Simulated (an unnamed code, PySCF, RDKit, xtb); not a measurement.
# CH2SSn−: from the formula to a structure, part 2 of 2

Only the formula CH2SSn− is given (charge -1, odd number of electrons). Aim: find the structure of lowest free energy at 400 K, then its properties.

xtb, the unnamed code and PySCF; isolated molecules. The steps go on from the part before.

## 11. c992a at CCSD(T)/def2-SVPD

input.yaml reads:

```yaml
crystal:
  periodic: [false, false, false]
  atoms:
    - {symbol: C, position_ang: [-2.458702, 0.358639, 0.272440]}
    - {symbol: S, position_ang: [0.787866, 0.386500, 1.464015]}
    - {symbol: Sn, position_ang: [-0.426064, 0.395568, -0.566472]}
    - {symbol: H, position_ang: [-2.628813, 0.343591, 1.361433]}
    - {symbol: H, position_ang: [-3.393805, 0.353172, -0.315369]}
basis:
  gaussian: {orbitals: def2-SVPD}
total_charge: -1
magnetization: {spin_polarized: true, initial_magnetization: 1}
correlation: {method: ccsd_t, frozen_orbitals: {C: 1, H: 0, S: 5, Sn: 4}}
scf: {omitted_lower_state_checks: [cluster_reference]}
```

The run is started by

```console
$ dft run input.yaml --threads 2 --pin off --max-ram 4350MiB --events-out events.jsonl --progress --plain --runs-dir runs
```

Log (excerpt; [...] marks lines left out):

```text
Warning: RAYON_NUM_THREADS=2 ignored (pool sized by the plan → 2); use --threads N
Functional definition: HF
  name "HF"
[...]
1033 factors; integrals over basis functions are off by at most 1.2e-3 eV
[...]
mean field -17681.31127395 eV, -649.7762044944 hartree, gradient 6.4e-6 eV, S^2 0.798285; 5 other end points of the search recorded, 0 dependent functions left out
10 core orbitals not correlated: weight in the atoms' cores, before any rotation towards them, 1.000 or more for the frozen orbitals, at most 0.000 for the correlated occupied ones
reference -17681.31127395 eV, -649.7762044944 hartree; 14, 13 occupied and 71, 72 virtual orbitals, 1033 factors
second order -10.09308189 eV of doubles, -0.00000000 eV of singles
cycle   1  -10.63784624 eV  change   -5.4e-1 eV  update   1.1e-1
[...]
cycle  14  -11.08531440 eV  change   -1.2e-5 eV  update   1.9e-5
perturbative correction -0.51786838 eV, -0.0190313118 hartree
Total energy: -17692.91445672 eV, -650.2026135965 hartree
Checks for a lower state left out: cluster_reference
```

Run time: 82 s. Hardware: 2 threads of AMD EPYC (Zen 3), shared host; peak memory 0.76 GiB.

## 12. Free energies and the winner

Energies in kcal/mol from c994a; G adds the thermal terms to the CCSD(T)/def2-SVPD + MP2/def2-TZVPPD - MP2/def2-SVPD energy. The columns left of the relaxed level are at the tight-binding geometries.

| label | SMILES | spin | GFN2-xTB | HF/STO-3G | r2SCAN-D4/def2-SVPD | r2SCAN-D4/def2-SVPD, relaxed | HF/def2-SVPD | MP2/def2-SVPD | CCSD(T)/def2-SVPD + MP2/def2-TZVPPD - MP2/def2-SVPD | G | share at equilibrium | T1 |
| --- | --- | --- | --- | --- | --- | --- | --- | --- | --- | --- | --- | --- |
| c994a | [CH2]1[S][Sn]1 ‡ | doublet | 0.0 | 0.0 | 0.0 | 0.0 | 0.0 | 0.0 | 0.0 | 0.0 | 100.0 % | 0.016 |
| c992a | [CH2][Sn][S] ‡ | doublet | 4.9 | 9.0 | 12.3 | 12.0 | 3.2 | 15.4 | 15.5 | 11.6 | < 0.1 % | 0.022 |
| c222a | [S][CH][SnH] ‡ | doublet | 12.1 | 29.0 | 26.3 | 27.3 | 27.1 | 35.5 | 30.9 | 26.4 | < 0.1 % | 0.035 |

‡ marks the bonded skeleton alone, with all bonds drawn single: no Lewis structure was assigned that passes a check against the bond lengths.

Lowest found: c994a, `[CH2]1[S][Sn]1` ‡, a doublet of point group Cs. Bond lengths: C1–S2 1.832 Å, C1–Sn3 2.262 Å, S2–Sn3 2.566 Å, C1–H4 1.100 Å, C1–H5 1.100 Å. Angles: C1–S2–Sn3 59.1°, S2–C1–Sn3 76.8°, C1–Sn3–S2 44.0°, S2–C1–H4 113.4°, S2–C1–H5 113.4°, Sn3–C1–H4 118.2°, Sn3–C1–H5 118.2°, H4–C1–H5 112.1°.

```xyz
5

C    -1.9469    0.5099    0.6073
S    -1.1246    0.5024   -1.0295
Sn   -0.0572   -0.6754    0.9847
H    -2.0284    1.5132    1.0499
H    -2.9071   -0.0258    0.6156
```

‡ marks the bonded skeleton alone, with all bonds drawn single: no Lewis structure was assigned that passes a check against the bond lengths.

## 13. Density, orbitals and dipole (PBE0/def2-TZVPD)

input.yaml reads:

```yaml
crystal:
  periodic: [false, false, false]
  atoms:
    - symbol: C
      position_ang: [-1.946916, 0.509949, 0.607289]
    - symbol: S
      position_ang: [-1.124637, 0.502363, -1.029529]
    - symbol: Sn
      position_ang: [-0.057174, -0.675420, 0.984692]
    - symbol: H
      position_ang: [-2.028433, 1.513187, 1.049884]
    - symbol: H
      position_ang: [-2.907073, -0.025822, 0.615618]
basis:
  gaussian:
    orbitals: def2-TZVPD
total_charge: -1
magnetization:
  spin_polarized: true
  initial_magnetization: 1
hamiltonian:
  xc: {name: PBE0}
output:
  forces: true
  orbitals: {seedname: orbitals}
```

The run is started by

```console
$ dft run input.yaml --threads 2 --pin off --max-ram 4350MiB --events-out events.jsonl --progress --plain --runs-dir runs
```

Log (excerpt; [...] marks lines left out):

```text
Warning: RAYON_NUM_THREADS=2 ignored (pool sized by the plan → 2); use --threads N
Functional definition: PBE0
  name "PBE0"
[...]
1079 factors; their error is unknown
[...]
mean field -17733.49429053 eV, -651.6938949827 hartree, gradient 7.3e-5 eV, S^2 0.756833; 0 other end points of the search recorded, 0 dependent functions left out
[...]
reference -17733.49432477 eV, -651.6938962410 hartree; 24, 23 occupied and 133, 134 virtual orbitals, 1079 factors
Total energy: -17733.49432477 eV, -651.6938962410 hartree
Atom 0 at    -1.946916     0.509949     0.607289 Å, force     0.043661     0.012406    -0.132305 eV/Å
Atom 1 at    -1.124637     0.502363    -1.029529 Å, force    -0.003912    -0.165242     0.593525 eV/Å
Atom 2 at    -0.057174    -0.675420     0.984692 Å, force    -0.380225     0.309384    -0.327139 eV/Å
Atom 3 at    -2.028433     1.513187     1.049884 Å, force     0.037587    -0.310623    -0.132603 eV/Å
Atom 4 at    -2.907073    -0.025822     0.615618 Å, force     0.302889     0.154075    -0.001478 eV/Å
Dipole moment:     0.072956    -0.173627     0.467715 e Å
```

It took 20 s on 2 threads of AMD EPYC (Zen 3), shared host; peak memory 0.44 GiB.

## 14. Frequencies after a tight-binding relaxation (GFN2-xTB)

start.xyz reads:

```xyz
5
c994a
C     -1.946916     0.509949     0.607289
S     -1.124637     0.502363    -1.029529
Sn    -0.057174    -0.675420     0.984692
H     -2.028433     1.513187     1.049884
H     -2.907073    -0.025822     0.615618
```

The run is started by

```console
$ xtb start.xyz --gfn 2 --ohess tight --chrg -1 --uhf 1
```

Log (excerpt; [...] marks lines left out):

```text
* xtb version 6.7.1
[...]
          :  # basis functions                  26          :
[...]
          :  # electrons                        17          :
[...]
          :  Hamiltonian                  GFN2-xTB          :
[...]
          :  net charge                         -1          :
          :  unpaired electrons                  1          :
[...]
   *** convergence criteria satisfied after 13 iterations ***
[...]
   *** GEOMETRY OPTIMIZATION CONVERGED AFTER 9 ITERATIONS ***
[...]
   *** convergence criteria satisfied after 3 iterations ***
[...]
         ::                     SUMMARY                     ::
         :::::::::::::::::::::::::::::::::::::::::::::::::::::
         :: total energy              -8.698492941979 Eh    ::
         :: gradient norm              0.000141522766 Eh/a0 ::
         :: HOMO-LUMO gap              1.637516611729 eV    ::
         ::.................................................::
         :: SCC energy                -8.743143337539 Eh    ::
         :: -> isotropic ES            0.119082175006 Eh    ::
         :: -> anisotropic ES         -0.012646440758 Eh    ::
         :: -> anisotropic XC          0.002606066511 Eh    ::
         :: -> dispersion             -0.003970396548 Eh    ::
         :: repulsion energy           0.044650395560 Eh    ::
         :: add. restraining           0.000000000000 Eh    ::
         :: total charge              -1.000000000000 e     ::
         :::::::::::::::::::::::::::::::::::::::::::::::::::::
[...]
         9        1.0000           -0.0749419              -2.0393 (HOMO)
        10                         -0.0147642              -0.4018 (LUMO)
[...]
     #   Z          covCN         q      C6AA      α(0)
     1   6 C        3.680    -0.026    21.260     6.604
     2  16 S        1.834    -0.654   171.393    22.035
     3  50 Sn       1.726    -0.142   488.215    47.492
     4   1 H        0.924    -0.089     5.196     3.565
     5   1 H        0.924    -0.089     5.196     3.565
[...]
          | TOTAL ENERGY               -8.698492941977 Eh   |
          | TOTAL ENTHALPY             -8.667639236893 Eh   |
          | TOTAL FREE ENERGY          -8.700796599479 Eh   |
          | GRADIENT NORM               0.000141479140 Eh/α |
[...]
```

## 15. Electronic excitations (TD-PBE0/def2-SVPD)

run.py reads:

```python
# [CH2]1[S]=[Sn-]1
from pyscf import gto, dft, tdscf

mol = gto.M(
    atom=[
    ('C', (-1.946916, 0.509949, 0.607289)),
    ('S', (-1.124637, 0.502363, -1.029529)),
    ('Sn', (-0.057174, -0.675420, 0.984692)),
    ('H', (-2.028433, 1.513187, 1.049884)),
    ('H', (-2.907073, -0.025822, 0.615618)),
],
    verbose=3,
    basis='def2-svpd',
    max_memory=3100,
    spin=1,
    ecp={'Sn': 'def2-svp'},
    charge=-1,
)

mf = dft.UKS(mol, xc='pbe0')
mf = mf.density_fit(auxbasis='def2-universal-jkfit')
mf.max_cycle = 100
mf.grids.level = 2
mf.kernel()
if not mf.converged:
    mf = mf.newton().run(mf.mo_coeff, mf.mo_occ)

etot = mf.e_tot
print('E(%s) = %.9f' % ('PBE0', etot))

td = tdscf.TDA(mf)
td.nstates = 5
td.kernel()
td.analyze()
roots = td.e * 27.211386
osc = td.oscillator_strength()
print('state   eV      nm      f')
for i, (w, f) in enumerate(zip(roots, osc), 1):
    print('%3d %9.4f %8.1f %9.5f' % (i, w, 1239.842 / w, f))
```

The run is started by

```console
$ OMP_NUM_THREADS=2 python run.py
```

Log:

```text
WARN: HOMO -0.57239952530956 >= LUMO -0.57239952530956

converged SCF energy = -651.511881560637  <S^2> = 0.7568643  2S+1 = 2.0068526
E(PBE0) = -651.511881561
Excitation energies (eV)
[1.43769489 2.25829598 2.66668889 2.97263404 3.38709873]

** Excitation energies and oscillator strengths **
state   eV      nm      f
  1    1.4377    862.4   0.00401
  2    2.2583    549.0   0.02144
  3    2.6667    464.9   0.04355
  4    2.9726    417.1   0.00109
  5    3.3871    366.0   0.00083
```

The roots found:

| excited state | energy (eV) | strength |
| --- | --- | --- |
| 1 | 1.438 | 0.0040 |
| 2 | 2.258 | 0.0214 |
| 3 | 2.667 | 0.0435 |
| 4 | 2.973 | 0.0011 |
| 5 | 3.387 | 0.0008 |

## 16. One electron fewer at the same geometry (PBE0/def2-TZVPD)

input.yaml, as its differences from that of step 13:

```diff
@@ -16,10 +16,3 @@
     orbitals: def2-TZVPD
-total_charge: -1
-magnetization:
-  spin_polarized: true
-  initial_magnetization: 1
 hamiltonian:
   xc: {name: PBE0}
-output:
-  forces: true
-  orbitals: {seedname: orbitals}
```

The run is started by

```console
$ dft run input.yaml --threads 2 --pin off --max-ram 4350MiB --events-out events.jsonl --progress --plain --runs-dir runs
```

Log:

```text
Warning: RAYON_NUM_THREADS=2 ignored (pool sized by the plan → 2); use --threads N
[... 2 set-up lines as earlier in the session ...]
  parameter a = 0.25
  parameter kappa = 0.804
  parameter beta = 0.06672455060314922
  exchange = (1 - a)*pbe_x(kappa = kappa, mu = beta*pi^2/3) + a*exact_x
  correlation = pbe_c(beta = beta)
1079 factors; their error is unknown
mean field evaluation 1: about -17723.7452 eV, gradient 5.5e1 eV
mean field evaluation 2: about -17669.4429 eV, gradient 1.3e2 eV
mean field evaluation 4: about -17731.6436 eV, gradient 1.4e1 eV
mean field evaluation 8: about -17732.2024 eV, gradient 1.9e-1 eV
mean field evaluation 16: about -17732.3010 eV, gradient 4.5e-4 eV
mean field -17732.30100335 eV, -651.6500424879 hartree, gradient 2.9e-5 eV, S^2 0.000000; 0 other end points of the search recorded, 0 dependent functions left out
reference -17732.30104232 eV, -651.6500439199 hartree; 23, 23 occupied and 134, 134 virtual orbitals, 1079 factors
Total energy: -17732.30104232 eV, -651.6500439199 hartree
```

Run time: 16 s. Hardware: 2 threads of AMD EPYC (Zen 3), shared host; peak memory 0.4 GiB.

Difference from the parent: 1.19 eV. Only this spin of the product was run; a higher spin can lie lower.

## 17. The quartet at the same geometry (PBE0/def2-TZVPD)

input.yaml, as its differences from that of step 16:

```diff
@@ -16,3 +16,7 @@
     orbitals: def2-TZVPD
+total_charge: -1
+magnetization:
+  spin_polarized: true
+  initial_magnetization: 3
 hamiltonian:
-  xc: {name: PBE0}
+  xc: pbe0
```

The run is started by

```console
$ dft run input.yaml --threads 2 --pin off --max-ram 4350MiB --events-out events.jsonl --progress --plain --runs-dir runs
```

Log (excerpt; [...] marks lines left out):

```text
Warning: RAYON_NUM_THREADS=2 ignored (pool sized by the plan → 2); use --threads N
[... 7 set-up lines as earlier in the session ...]
1079 factors; their error is unknown
mean field evaluation 1: about -17726.3435 eV, gradient 2.5e1 eV
mean field evaluation 2: about -17712.0617 eV, gradient 5.3e1 eV
mean field evaluation 4: about -17729.9340 eV, gradient 3.1e0 eV
mean field evaluation 8: about -17729.9953 eV, gradient 9.6e-2 eV
mean field evaluation 16: about -17730.0976 eV, gradient 2.5e-3 eV
mean field evaluation 32: about -17730.7765 eV, gradient 1.3e-3 eV
mean field evaluation 64: about -17730.3064 eV, gradient 3.0e0 eV
mean field -17730.77647615 eV, -651.5940171465 hartree, gradient 1.4e-5 eV, S^2 3.762065; 9 other end points of the search recorded, 0 dependent functions left out
reference -17730.77651358 eV, -651.5940185221 hartree; 25, 22 occupied and 132, 135 virtual orbitals, 1079 factors
Total energy: -17730.77651358 eV, -651.5940185221 hartree
```

It took 1.7 min on 2 threads of AMD EPYC (Zen 3), shared host; peak memory 0.47 GiB.

It lies 2.72 eV above the doublet.

## 18. Stability of the SCF solution (PBE0/def2-SVP)

input.xyz reads:

```xyz
5

C     -1.946916     0.509949     0.607289
S     -1.124637     0.502363    -1.029529
Sn    -0.057174    -0.675420     0.984692
H     -2.028433     1.513187     1.049884
H     -2.907073    -0.025822     0.615618
```

input.py reads:

```python
from pyscf import gto, dft

mol = gto.Mole()
mol.atom = 'input.xyz'
mol.charge = -1
mol.basis = 'def2-svp'
mol.verbose = 3
mol.max_memory = 3100
mol.ecp = {'Sn': 'def2-svp'}
mol.spin = 1
mol.build()

mf = dft.UKS(mol)
mf.xc = 'pbe0'
mf = mf.density_fit(auxbasis='def2-universal-jkfit')
mf.max_cycle = 100
mf.grids.level = 3
mf.kernel()
if not mf.converged:
    mf = mf.newton().run(mf.mo_coeff, mf.mo_occ)

etot = mf.e_tot
print('E(%s) = %.9f' % ('PBE0', etot))
mo_i, mo_e, stable_i, stable_e = mf.stability(internal=True, external=True, return_status=True)
print('stable: internal', stable_i, 'external', stable_e)
```

The run is started by

```console
$ OMP_NUM_THREADS=2 python input.py
```

Log:

```text
WARN: HOMO -0.571128933130639 >= LUMO -0.571128933130639

converged SCF energy = -651.49508796565  <S^2> = 0.75634239  2S+1 = 2.0063324
E(PBE0) = -651.495087966
<class 'pyscf.df.df_jk.DFUKS'> wavefunction is stable in the internal stability analysis
<class 'pyscf.df.df_jk.DFUKS'> wavefunction is stable in the real -> complex stability analysis
<class 'pyscf.df.df_jk.DFUKS'> wavefunction has an UHF/UKS -> GHF/GKS instability
stable: internal True external False
```

The stability test raises a flag; for an open shell a flag towards a general spinor solution can be the free rotation of the spin.

## 19. Results

What follows sums up all 2 parts.

| quantity | value |
| --- | --- |
| lowest structure found | [CH2]1[S][Sn]1 ‡, doublet, Cs |
| next finalist | [CH2][Sn][S] ‡, doublet, 11.6 kcal/mol higher in G |
| share at equilibrium, among the finalists | 100.0 % |
| funnel | 25 starts, 16 minima at GFN2-xTB, 7 screening runs, 3 relaxed, 3 ranked |
| harmonic wavenumbers, lowest and highest (r2SCAN-D4/def2-SVPD) | 268 and 3122 cm⁻¹ |
| rotational constants, same geometry | 0.4979, 0.09004, 0.07743 cm⁻¹ |
| HOMO energy (highest over α and β) (PBE0/def2-TZVPD) | 0.53 eV |
| LUMO energy (lowest over α and β) (PBE0/def2-TZVPD) | 3.06 eV |
| lowest excitation (TD-PBE0/def2-SVPD) | 1.44 eV (f = 0.004) |
| strongest of the states computed, same level | 2.67 eV (f = 0.044) |
| vertical detachment energy | 1.19 eV |
| vertical quartet less doublet | +2.72 eV |

What this shows: `[CH2]1[S][Sn]1` ‡ comes out lowest. The margin of 11.6 kcal/mol over the next finalist is beyond the usual error of the last level; it says nothing of structures that weren't ranked. GFN2-xTB, HF/STO-3G, r2SCAN-D4/def2-SVPD, r2SCAN-D4/def2-SVPD, relaxed, HF/def2-SVPD and MP2/def2-SVPD already put its bonding pattern lowest among the structures in one piece. Spin-orbit coupling, which matters for elements this heavy, is left out. In an anion, excitations above the detachment energy lie in the continuum and hang on the basis, so they needn't be bound states. The stability test raises a flag; for an open shell a flag towards a general spinor solution can be the free rotation of the spin. Lowest found is not proven lowest: the search is finite, and each finalist counts with one conformer.

‡ marks the bonded skeleton alone, with all bonds drawn single: no Lewis structure was assigned that passes a check against the bond lengths.
